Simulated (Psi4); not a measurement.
# TlI (thallium iodide) at MP2/def2-SVP (density fitting, core potential, density fitting for correlation, sweep point 5)

Aim: the vertical ionisation energy of TlI (thallium iodide) at MP2/def2-SVP (density fitting, core potential, density fitting for correlation, sweep point 5), from 2 runs. Input form: a Python script.

Program for the calculation: Psi4 1.11.

4 further runs of the same task are left out: 4 set aside as unsound or not needed.

### Step 1. The structure to begin with

The species is TlI (2 atoms), meant as a singlet with charge 0. SMILES: `[I][Tl]`. The shape is that of a PBE0-D4/def2-TZVP optimisation.

Bond lengths: I1–Tl2 2.841 Å.

### Step 2. A single-point energy at MP2/def2-SVP (density fitting, core potential, density fitting for correlation, sweep point 5)

Input file itl.py:

```python
import psi4

psi4.set_memory('1600 MB')
psi4.set_num_threads(1)
psi4.set_output_file('itl.out', False)

mol = psi4.geometry("""
0 1
I      0.000000     0.000000    -0.008400
Tl     0.000000     0.000000     2.832460
units angstrom
symmetry c1
""")

psi4.set_options({
    'basis': 'def2-SVP',
    'reference': 'rhf',
    'puream': True,
    'scf_type': 'df',
    'num_frozen_docc': 8,
    'd_convergence': 1e-06,
    'e_convergence': 1e-06,
})

e, wfn = psi4.energy("mp2", return_wfn=True)
print('E =', round(e, 9))
for k, v in sorted(psi4.core.scalar_variables().items()):
    print(f'{k:45s} {v:18.10f}')
```

On the command line:

```console
$ python itl.py
```

itl.out:

```text
[...]
    !!!  WARNING: ECP capability is in beta. Please check occupations closely.  !!!
[...]
  Running in c1 symmetry.
[...]
  Nuclear repulsion =   97.793638405887648
[...]
  Multiplicity = 1
[...]
  Nalpha       = 23
  Nbeta        = 23
[...]
    Number of basis functions: 52
[...]
   @DF-RHF iter   1:  -468.06992845276113   -4.51070e+00   9.57352e-03 ADIIS/DIIS
[...]
   @DF-RHF iter   8:  -468.25433063022490   -1.34530e-07   7.19840e-07 DIIS
[...]
    Orbital Energies [Eh]
    ---------------------
    Doubly Occupied:
       1A     -7.683143     2A     -5.677518     3A     -5.534116
       4A     -5.530150     5A     -5.530150     6A     -3.504084
       7A     -3.504084     8A     -3.499585     9A     -2.228412
      10A     -2.226694    11A     -2.226694    12A     -2.222767
      13A     -2.222767    14A     -0.889550    15A     -0.879703
      16A     -0.879703    17A     -0.875013    18A     -0.875013
      19A     -0.824250    20A     -0.499292    21A     -0.337949
      22A     -0.337949    23A     -0.322108
[...]
  @DF-RHF Final Energy:  -468.25433063022490
   => Energetics <=
    Nuclear Repulsion Energy =             97.7936384058876484
    One-Electron Energy =               -1015.4746878380219641
    Two-Electron Energy =                 449.4267188019093737
    Total Energy =                       -468.2543306302248993
[...]
 Multipole Moments:
 ------------------------------------------------------------------------------------
     Multipole            Electronic (a.u.)      Nuclear  (a.u.)        Total (a.u.)
 ------------------------------------------------------------------------------------
 L = 1.  Multiply by 2.5417464519 to convert [e a0] to [Debye]
 Dipole X            :          0.0000036            0.0000000            0.0000036
 Dipole Y            :         -0.0000008            0.0000000           -0.0000008
 Dipole Z            :         41.7402218          -39.7825265            1.9576953
 Magnitude           :                                                    1.9576953
[...]
```

Standard output:

```text
E = -468.435274955
CURRENT CORRELATION ENERGY                         -0.1809443245
CURRENT ENERGY                                   -468.4352749547
CURRENT REFERENCE ENERGY                         -468.2543306302
CUSTOM SCS-MP2 CORRELATION ENERGY                  -0.1714113960
CUSTOM SCS-MP2 TOTAL ENERGY                      -468.4257420262
DD SOLVATION ENERGY                                 0.0000000000
HF KINETIC ENERGY                                 170.3718477384
HF POTENTIAL ENERGY                              -638.6261783686
HF TOTAL ENERGY                                  -468.2543306302
HF VIRIAL RATIO                                     3.7484254990
MP2 CORRELATION ENERGY                             -0.1809443245
MP2 DOUBLES ENERGY                                 -0.1809443245
MP2 OPPOSITE-SPIN CORRELATION ENERGY               -0.1281884090
MP2 SAME-SPIN CORRELATION ENERGY                   -0.0527559155
MP2 SINGLES ENERGY                                 -0.0000000000
MP2 TOTAL ENERGY                                 -468.4352749547
NUCLEAR REPULSION ENERGY                           97.7936384059
ONE-ELECTRON ENERGY                             -1015.4746878380
PCM POLARIZATION ENERGY                             0.0000000000
PE ENERGY                                           0.0000000000
SCF ITERATION ENERGY                             -468.2543306302
SCF ITERATIONS                                      8.0000000000
SCF TOTAL ENERGY                                 -468.2543306302
SCS-MP2 CORRELATION ENERGY                         -0.1714113960
SCS-MP2 TOTAL ENERGY                             -468.4257420262
TWO-ELECTRON ENERGY                               449.4267188019
```

Run time: 4.2 s. Hardware: 1 thread of Intel Xeon at 2.70GHz, shared host; peak memory 0.2 GiB.

### Step 3. The doublet cation at the same level

Input file itl.py:

```python
import psi4

psi4.set_memory('1600 MB')
psi4.set_num_threads(1)
psi4.set_output_file('psi4.out', False)

mol = psi4.geometry("""
1 2
I      0.000000     0.000000    -0.008400
Tl     0.000000     0.000000     2.832460
symmetry c1
""")

options = {'basis': 'def2-SVP', 'reference': 'uhf', 'puream': True, 'scf_type': 'df', 'num_frozen_docc': 8, 'd_convergence': 1e-06, 'e_convergence': 1e-06, 'maxiter': 100}
psi4.set_options(options)

e, wfn = psi4.energy('mp2', molecule=mol, return_wfn=True)
print(f'total energy {e:.8f} hartree = {e * 27.211386:.5f} eV')
for k, v in sorted(psi4.core.scalar_variables().items()):
    print(f'{k:45s} {v:18.10f}')
```

On the command line:

```console
$ python itl.py
```

psi4.out:

```text
[...]
    !!!  WARNING: ECP capability is in beta. Please check occupations closely.  !!!
[...]
  Running in c1 symmetry.
[...]
  Nuclear repulsion =   97.793638405887648
[...]
  Multiplicity = 2
[...]
  Nalpha       = 23
  Nbeta        = 22
[...]
    Number of basis functions: 52
[...]
   @DF-UHF iter   1:  -467.78096785293320   -4.22174e+00   8.24003e-03 ADIIS/DIIS
[...]
   @DF-UHF iter  15:  -467.96025388523242   -6.14626e-07   7.07004e-07 DIIS
[...]
   @S^2 Observed:                7.849725594E-01
[...]
    Orbital Energies [Eh]
    ---------------------
    Alpha Occupied:
       1A     -7.948233     2A     -5.906836     3A     -5.812675
       4A     -5.787930     5A     -5.787929     6A     -3.733425
       7A     -3.731289     8A     -3.731288     9A     -2.503623
      10A     -2.496338    11A     -2.496337    12A     -2.475990
      13A     -2.475990    14A     -1.140058    15A     -1.107010
      16A     -1.107010    17A     -1.104621    18A     -1.104621
      19A     -1.084655    20A     -0.738708    21A     -0.593224
      22A     -0.578558    23A     -0.578554
    Alpha Virtual:
      24A     -0.168822    25A     -0.168822    26A     -0.115463
[...]
  @DF-UHF Final Energy:  -467.96025388523242
   => Energetics <=
    Nuclear Repulsion Energy =             97.7936384058876484
    One-Electron Energy =               -1004.2923943987452731
    Two-Electron Energy =                 438.5385021076251633
    Total Energy =                       -467.9602538852324187
  UHF NO Occupations:
  HONO-2 :   21  A 1.9982681
  HONO-1 :   22  A 1.9846939
[...]
 Multipole Moments:
 ------------------------------------------------------------------------------------
     Multipole            Electronic (a.u.)      Nuclear  (a.u.)        Total (a.u.)
 ------------------------------------------------------------------------------------
 L = 1.  Multiply by 2.5417464519 to convert [e a0] to [Debye]
 Dipole X            :         -0.0003871            0.0000000           -0.0003871
 Dipole Y            :          0.0000941            0.0000000            0.0000941
 Dipole Z            :         41.0042737          -39.7825265            1.2217472
 Magnitude           :                                                    1.2217473
[...]
```

On the terminal:

```text
total energy -468.11526728 hartree = -12738.06523 eV
CURRENT CORRELATION ENERGY                         -0.1550133957
CURRENT ENERGY                                   -468.1152672809
CURRENT REFERENCE ENERGY                         -467.9602538852
CUSTOM SCS-MP2 CORRELATION ENERGY                  -0.1482920162
CUSTOM SCS-MP2 TOTAL ENERGY                      -468.1085459014
DD SOLVATION ENERGY                                 0.0000000000
HF KINETIC ENERGY                                 170.2497304948
HF POTENTIAL ENERGY                              -638.2099843800
HF TOTAL ENERGY                                  -467.9602538852
HF VIRIAL RATIO                                     3.7486695722
MP2 CORRELATION ENERGY                             -0.1550133957
MP2 DOUBLES ENERGY                                 -0.1550133957
MP2 OPPOSITE-SPIN CORRELATION ENERGY               -0.1114856357
MP2 SAME-SPIN CORRELATION ENERGY                   -0.0435277600
MP2 SINGLES ENERGY                                 -0.0000000000
MP2 TOTAL ENERGY                                 -468.1152672809
NUCLEAR REPULSION ENERGY                           97.7936384059
ONE-ELECTRON ENERGY                             -1004.2923943987
PCM POLARIZATION ENERGY                             0.0000000000
PE ENERGY                                           0.0000000000
SCF ITERATION ENERGY                             -467.9602538852
SCF ITERATIONS                                     15.0000000000
SCF TOTAL ENERGY                                 -467.9602538852
SCS-MP2 CORRELATION ENERGY                         -0.1482920162
SCS-MP2 TOTAL ENERGY                             -468.1085459014
TWO-ELECTRON ENERGY                               438.5385021076
```

Run time: 3.9 s. Hardware: 1 thread of Intel Xeon at 2.70GHz, shared host; peak memory 0.2 GiB.

### Step 4. Results

Level: MP2/def2-SVP (density fitting, core potential, density fitting for correlation, sweep point 5), 8 core orbitals frozen.

| quantity | value |
| --- | --- |
| singlet TlI: total energy | -468.43527 Eh |
| singlet TlI: HOMO energy (Hartree–Fock orbitals) | -8.77 eV |
| singlet TlI: LUMO energy (Hartree–Fock orbitals) | 0.41 eV |
| singlet TlI: HOMO–LUMO gap (Hartree–Fock orbitals) | 9.18 eV |
| singlet TlI: correlation energy (8 core orbitals frozen) | -180.9 mEh |
| doublet cation: total energy | -468.11527 Eh |
| doublet cation: HOMO energy (Hartree–Fock orbitals) (highest over α and β) | -15.32 eV |
| doublet cation: LUMO energy (Hartree–Fock orbitals) (lowest over α and β) | -7.30 eV |
| doublet cation: correlation energy (8 core orbitals frozen) | -155.0 mEh |
| doublet cation: ⟨S²⟩ of the reference determinant | 0.785 |
| vertical ionisation energy (to the doublet cation) | 8.708 eV |

**Reading.** The vertical ionisation energy comes to 8.71 eV (840 kJ/mol).
